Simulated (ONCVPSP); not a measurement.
**N: generating and testing an ONCV potential**

Task: generate the file, and judge it by its errors in other configurations, its logarithmic derivatives, its ghosts and its cutoff.

Program: ONCVPSP 4.0.1.1 (patched build). Reference atom: PBE, scalar-relativistic, spherical and spin-unpolarised. All values are calculated.

## 1. Settings

The settings as typed:

| Item | Value |
| --- | --- |
| element | nitrogen (N, Z = 7) |
| type | optimised norm-conserving Vanderbilt (ONCV) |
| frozen core | [He] |
| valence charge | 5 |
| reference configuration | 2s2 2p3 |
| partial waves | 2s: rc 1.00 bohr, ncon 4, nbas 8, qcut 7.2 1/bohr, 2 projectors, debl 1.1 Ha; 2p: rc 2.30 bohr, ncon 3, nbas 6, qcut 6.9 1/bohr, 2 projectors, debl 0.4 Ha; d scattering state at 0.05 Ha: rc 1.95 bohr, ncon 5, nbas 9, qcut 5.6 1/bohr, 2 projectors, debl 2.9 Ha |
| local potential | polynomial inside 0.85 bohr (lpopt 5, dvloc0 3 Ha) |
| core correction | Teter function, fcfact 3.25, rcfact 1.8 |

The outer shells as boxes (Hund's rule for the drawing; the calculation is spin-unpolarised):

```
[He] core
2s [↑↓]
2p [↑ ][↑ ][↑ ]
```

The nodes and maxima of the atom's own shells, from an earlier all-electron run, set the scale for the radii.

All-electron outer shells of the reference configuration (PBE, scalar-relativistic, ld1.x):

```tsv
shell	level (eV)	outermost node (bohr)	outermost maximum (bohr)
1s	-384.72	–	0.15
2s	-18.58	0.32	1.02
2p	-7.09	–	0.98
```

## 2. The generation run

The input, N.dat:

```
# ATOM AND REFERENCE CONFIGURATION
# atsym  z   nc   nv     iexc    psfile
  N 7.00    1    2        4      upf
#
#   n    l    f
    1    0    2.00
    2    0    2.00
    2    1    3.00
#
# PSEUDOPOTENTIAL AND OPTIMIZATION
# lmax
    2
#
#   l,   rc,      ep,       ncon, nbas, qcut
    0    1.00    0.00    4    8    7.20
    1    2.30    0.00    3    6    6.90
    2    1.95    0.05    5    9    5.60
#
# LOCAL POTENTIAL
# lloc, lpopt,  rc(5),   dvloc0
    4    5    0.85    3.00
#
# VANDERBILT-KLEINMAN-BYLANDER PROJECTORs
# l, nproj, debl
    0    2    1.10
    1    2    0.40
    2    2    2.90
#
# MODEL CORE CHARGE
# icmod, fcfact, rcfact
    3    3.25    1.80
#
# LOG DERIVATIVE ANALYSIS
# epsh1, epsh2, depsh
   -2.00    5.00    0.02
#
# OUTPUT GRID
# rlmax, drl
    6.00    0.01
#
# TEST CONFIGURATIONS
# ncnf
    4
# nvcnf
#   n    l    f
    2
    2    0    2.00
    2    1    2.00
#
    2
    2    0    2.00
    2    1    1.00
#
    2
    2    0    2.00
    2    1    0.00
#
    2
    2    0    1.00
    2    1    4.00
#
```

The run is started by

```sh
oncvpsp.x < N.dat > N.out
```

The output, N.out (without the consistency checks and plot data):

```text
ONCVPSP  (Optimized Norm-Conservinng Vanderbilt PSeudopotential)
scalar-relativistic version 4.0.1.1, modified

#   n    l    f        energy (Ha)
    1    0    2.00    -1.4138222E+01
    2    0    2.00    -6.8290674E-01
    2    1    3.00    -2.6054783E-01

Reference configufation results
  iterations    23
  all-electron total energy (Ha)   -5.44530351D+01

Begin loop to  construct optimized pseudo wave functions
and semi-local pseudopoentials for all angular momenta

   Wellstate for l =  0  n =  3
     eigenvalue =   0.4171
     asymptotic potential =   0.9171
     half-point radius =  3.9711

Calculating optimized projector #   1

 for l=   0

    Fraction of norm inside rc  0.332359
    Optimizing pswf for qcut=   7.18 a_B^-1,  ecut=  25.81 Ha
    Residual kinetic energy error=  1.01D-03 Ha

    Energy error per electron        Cutoff
         Ha          eV             Ha
         0.01000     0.27211       16.90
         0.00100     0.02721       26.10
         0.00010     0.00272      137.31
         0.00001     0.00027      175.57

Calculating optimized projector #   2

 for l=   0

    Fraction of norm inside rc  0.076102
    Optimizing pswf for qcut=   7.18 a_B^-1,  ecut=  25.81 Ha
    Residual kinetic energy error=  3.52D-04 Ha

    Energy error per electron        Cutoff
         Ha          eV             Ha
         0.01000     0.27211       12.28
         0.00100     0.02721       22.09
         0.00010     0.00272       43.65
         0.00001     0.00027      191.07

   Wellstate for l =  1  n =  3
     eigenvalue =   0.1395
     asymptotic potential =   0.6395
     half-point radius =  8.6622

Calculating optimized projector #   1

 for l=   1

    Fraction of norm inside rc  0.852450
    Optimizing pswf for qcut=   6.89 a_B^-1,  ecut=  23.75 Ha
    Residual kinetic energy error=  5.13D-08 Ha

    Energy error per electron        Cutoff
         Ha          eV             Ha
         0.01000     0.27211       10.64
         0.00100     0.02721       13.81
         0.00010     0.00272       16.49
         0.00001     0.00027       18.59

Calculating optimized projector #   2

 for l=   1

    Fraction of norm inside rc  0.074996
    Optimizing pswf for qcut=   6.89 a_B^-1,  ecut=  23.75 Ha
    Residual kinetic energy error=  8.42D-09 Ha

    Energy error per electron        Cutoff
         Ha          eV             Ha
         0.01000     0.27211        8.23
         0.00100     0.02721       12.30
         0.00010     0.00272       15.58
         0.00001     0.00027       18.19

   Wellstate for l =  2  n =  3
     eigenvalue =   0.0500
     asymptotic potential =   0.5500
     half-point radius = 37.1622

   Wellstate for l =  2  n =  5
     eigenvalue =   2.9500
     asymptotic potential =   3.4500
     half-point radius =  3.8603

Calculating optimized projector #   1

 for l=   2

    Fraction of norm inside rc  0.000142
    Optimizing pswf for qcut=   5.60 a_B^-1,  ecut=  15.68 Ha
    Residual kinetic energy error=  7.36D-09 Ha

    Energy error per electron        Cutoff
         Ha          eV             Ha
         0.01000     0.27211        0.02
         0.00100     0.02721        0.19
         0.00010     0.00272        0.64
         0.00001     0.00027        2.74

Calculating optimized projector #   2

 for l=   2

    Fraction of norm inside rc  0.180659
    Optimizing pswf for qcut=   5.60 a_B^-1,  ecut=  15.68 Ha
    Residual kinetic energy error=  1.09D-03 Ha

    Energy error per electron        Cutoff
         Ha          eV             Ha
         0.01000     0.27211       11.20
         0.00100     0.02721       15.95
         0.00010     0.00272       33.84
         0.00001     0.00027       86.33

Construct Vanderbilt / Kleinmman-Bylander projectors

B matrix Hermiticity error, ll=   0
   1   2    4.3344E-05

  Orthonormal projector coefficients  1.2248E+01  3.3288E+00

B matrix Hermiticity error, ll=   1
   1   2    8.1861E-06

  Orthonormal projector coefficients -1.4081E+00 -6.3048E-01

B matrix Hermiticity error, ll=   2
   1   2   -1.2322E-06

  Orthonormal projector coefficients -1.4677E+00 -8.6449E-01

Model core correction analysis
  based on d2Exc/dn_idn_j

d2excae - all-electron derivatives

   -5.195951D-02   -4.408260D-02
   -4.408555D-02   -4.150166D-02

d2excps - pseudofunction derivatives with no core correction

   -5.125265D-02   -4.546220D-02
   -4.546411D-02   -4.219071D-02

rms 2nd derivative error    1.092949E-03

rmatch, rhocmatch    0.4805    4.2496

Teter function model core charge with specified parameters

d2excps - pseudofunction derivatives with core correction

   -4.799356D-02   -4.372296D-02
   -4.372407D-02   -4.108145D-02

rms 2nd derivative error    2.010311E-03

Pseudoatom total energy   -9.508737

Diagnostic tests using Vanderbilt-Kleinman-Bylander pseudopotentials
  1 or more projectors used as specified by nproj input data

   l    rcore       rmatch      e in        delta e   norm test  slope test

   0   1.0028271   1.0332751  -0.6829067  -0.0000102   1.0000365   1.0002414
   0   1.0028271   1.0332751   0.4170933   0.0000062   1.0001306   1.0001306

   1   2.3032729   2.3732052  -0.2605478  -0.0000015   1.0000221   1.0000223
   1   2.3032729   2.3732052   0.1394522  -0.0000001   1.0000531   1.0000531

   2   1.9597466   2.0192487   0.0500000   0.0000023   1.0000125   1.0000125
   2   1.9597466   2.0192487   2.9500000  -0.0000035   1.0001599   1.0001599

 Testing for bound ghosts
   n   l    E NL Schr. Eq   E Basis Diag.   E Cutoff

   1   0       -0.682917       -0.644215    259.12

   2   1       -0.260549       -0.260215     29.17

 Testing for highly-localized positive-energy ghosts
       l    <radius>/rc     E Basis Diag.   E Cutoff

Test configuration 0

   n   l     f        eae           eps        diff
   1   0  2.0000  -14.13822183
   2   0  2.0000   -0.68290674   -0.68291699   -1.02D-05
   2   1  3.0000   -0.26054783   -0.26054937   -1.55D-06

    Total energies and differences
      AE_ref= -5.44530351D+01  AE_tst= -5.44530351D+01  dif=  0.00D+00
      PS_ref= -9.50873718D+00  PS_tst= -9.50873718D+00  dif= -4.26D-14
      PSP excitation error=  4.26D-14

Test configuration 1

   n   l     f        eae           eps        diff
   1   0  2.0000  -14.76144207
   2   0  2.0000   -1.19296401   -1.18987292    3.09D-03
   2   1  2.0000   -0.76027961   -0.75034364    9.94D-03

    Total energies and differences
      AE_ref= -5.44530351D+01  AE_tst= -5.39535657D+01  dif=  4.99D-01
      PS_ref= -9.50873718D+00  PS_tst= -9.01289545D+00  dif=  4.96D-01
      PSP excitation error=  3.63D-03

Test configuration 2

   n   l     f        eae           eps        diff
   1   0  2.0000  -15.57681778
   2   0  2.0000   -1.80659260   -1.78883448    1.78D-02
   2   1  1.0000   -1.37852229   -1.33730990    4.12D-02

    Total energies and differences
      AE_ref= -5.44530351D+01  AE_tst= -5.28932188D+01  dif=  1.56D+00
      PS_ref= -9.50873718D+00  PS_tst= -7.97587503D+00  dif=  1.53D+00
      PSP excitation error=  2.70D-02

Test configuration 3

   n   l     f        eae           eps        diff
   1   0  2.0000  -16.56788995
   2   0  2.0000   -2.50354763   -2.45257842    5.10D-02

    Total energies and differences
      AE_ref= -5.44530351D+01  AE_tst= -5.11629894D+01  dif=  3.29D+00
      PS_ref= -9.50873718D+00  PS_tst= -6.31527858D+00  dif=  3.19D+00
      PSP excitation error=  9.66D-02

Test configuration 4

   n   l     f        eae           eps        diff
   1   0  2.0000  -14.16868230
   2   0  1.0000   -0.69934346   -0.70376988   -4.43D-03
   2   1  4.0000   -0.27594888   -0.27902690   -3.08D-03

    Total energies and differences
      AE_ref= -5.44530351D+01  AE_tst= -5.40301448D+01  dif=  4.23D-01
      PS_ref= -9.50873718D+00  PS_tst= -9.08515270D+00  dif=  4.24D-01
      PSP excitation error= -6.94D-04
```

It took 4.5 s on 1 thread of Neoverse-N1, shared host.

All-electron and pseudo partial waves u(r) = r·R(r), from the program's wave files:

```
r (bohr)   2p AE   2p PS
   0.115  0.0917  0.0288
   0.230  0.2585  0.1107
   0.345  0.4213  0.2329
   0.460  0.5545  0.3771
   0.575  0.6538  0.5235
   0.690  0.7218  0.6536
   0.805  0.7619  0.7542
   0.920  0.7791  0.8185
   1.035  0.7789  0.8462
   1.150  0.7656  0.8421
   1.265  0.7432  0.8144
   1.380  0.7146  0.7719
   1.495  0.6820  0.7227
   1.610  0.6471  0.6726
   1.725  0.6111  0.6250
   1.840  0.5750  0.5813
   1.955  0.5394  0.5417
   2.070  0.5048  0.5053
   2.185  0.4715  0.4715
   2.300  0.4396  0.4396
   2.415  0.4094  0.4094
   2.530  0.3808  0.3808
   2.645  0.3539  0.3539
   2.760  0.3286  0.3286
   2.875  0.3049  0.3049
   2.990  0.2828  0.2828
```

Densities times 4π (e/bohr³); a dash where the program caps the true core:

```
r (bohr)  pseudo valence  true core  model core
   0.115           1.373          –       13.06
   0.345            3.01      23.56       8.284
   0.575           4.643      1.299       3.189
   0.805           4.772    0.07682      0.6612
   1.035             3.5   0.004779     0.05227
   1.265           2.129  0.0003102    0.000123
   1.495           1.192  2.079e-05   0.0002423
   1.725          0.6577  1.433e-06   9.872e-08
   1.955          0.3701      1e-07   1.067e-05
   2.185          0.2133          0   1.187e-07
   2.415          0.1249          0   1.008e-06
   2.645         0.07407          0           0
   2.875         0.04451          0           0
```

## 3. The configuration tests of the same run

The tests as a table, with energies relative to 2s2 2p3.

| valence configuration | charge | ΔE all-electron (eV) | error AE − PS (meV) |
| --- | --- | --- | --- |
| 2s2 2p2 | +1 | 13.591 | +99 |
| 2s2 2p1 | +2 | 42.446 | +735 |
| 2s2 2p0 | +3 | 89.527 | +2629 |
| 2s1 2p4 | 0 | 11.507 | -19 |

## 4. Scattering by logarithmic derivatives

Taken from the files of the generation run. The phase is arctan(r·R′/R) of the radial function R, unwrapped, with energies in Ha. A pole is an energy at which the radial function vanishes at the test radius. The pseudo phase is shifted by a multiple of π to meet the all-electron one at the reference energy. Levels narrower than the energy grid can be missing from the poles. The last column is the largest difference on the grid between −0.5 and +0.5 Ha.

| channel | radius (bohr) | reference (Ha) | poles AE | poles PS | window around the reference with phases within 0.05 rad (Ha) | largest difference near zero (rad) |
| --- | --- | --- | --- | --- | --- | --- |
| s | 1.01 | -0.68 | 4.67 | 4.66 | the whole range | 0.000 |
| p | 2.33 | -0.26 | -0.06, 2.77 | -0.06, 2.80 | below 4.0 | 0.000 |
| d | 1.98 | 0.05 | 2.71 | 2.71 | the whole range | 0.000 |

Phases (rad) along the scan:

```
E (Ha)    p AE    p PS    s AE    s PS
 -1.98   1.286   1.286  -0.048  -0.048
 -1.62   1.241   1.240  -0.278  -0.278
 -1.26   1.166   1.166  -0.496  -0.496
 -0.90   1.007   1.007  -0.688  -0.688
 -0.54   0.328   0.328  -0.847  -0.847
 -0.18  -1.381  -1.381  -0.975  -0.975
  0.18  -1.797  -1.797  -1.078  -1.078
  0.54  -2.174  -2.174  -1.161  -1.161
  0.90  -3.164  -3.163  -1.229  -1.229
  1.26  -4.127  -4.126  -1.285  -1.285
  1.62  -4.430  -4.429  -1.333  -1.333
  1.98  -4.563  -4.561  -1.374  -1.374
  2.34  -4.643  -4.640  -1.410  -1.410
  2.70  -4.702  -4.698  -1.441  -1.441
  3.06  -4.755  -4.748  -1.469  -1.470
  3.42  -4.812  -4.801  -1.495  -1.495
  3.78  -4.891  -4.866  -1.518  -1.519
  4.14  -5.037  -4.968  -1.540  -1.541
  4.50  -5.483  -5.192  -1.561  -1.562
  4.86  -6.911  -5.981  -1.581  -1.582
```

## 5. Convergence and ghost test

Read off the output, the cutoffs (Ha) at which the residual kinetic energy of the hardest occupied pseudo-wave falls to 1 and 0.1 mHa per electron: 26 Ha and 137 Ha.

The program's own ghost test: no bound ghost flagged; no localised positive-energy state flagged.

Cutoff (Ha) at which the first wave of each channel reaches a given error (Ha per electron):

```
  error      s     p    d
1.0e-02   16.9  10.6  0.0
3.2e-03   21.4  12.4  0.1
1.0e-03   26.1  13.8  0.2
3.2e-04   51.0  15.3  0.4
1.0e-04  137.3  16.5  0.6
3.2e-05  161.5  17.7  1.4
1.0e-05  175.6  18.6  2.7
```

## 6. What came out

```
                                                quantity                   value
  cutoffs for 1 and 0.1 mHa per electron, occupied waves        26 Ha and 137 Ha
                                            bound ghosts              none found
                                          GHOST(+) flags      none at low energy
                            largest test error (AE − PS)  +2629 meV, for 2s2 2p0
largest phase difference near zero energy, channels read               0.000 rad
 rms error of d²Exc/dn², without and with the model core       1.09 and 2.01 mHa
```

**Reading.** The worst unpolarised test, 2s2 2p0, is off by 2629 meV on 89.5 eV; by total energies transferability rates as poor. That test lies far up in energy; among those under 40 eV, nearer to bonding, the largest error is 99 meV. The potential is of middling hardness: the looser tolerance needs 26 Ha. The tighter tolerance needs 137 Ha, and converged work needs a cutoff nearer that. At the looser tolerance the 2s wave is the slowest; 2p needs 14 Ha. No bound ghost shows below the valence levels. Near zero energy the phases of the channels with partial waves agree within 0.001 rad. These are tests on the free atom; a crystal test is still owed.
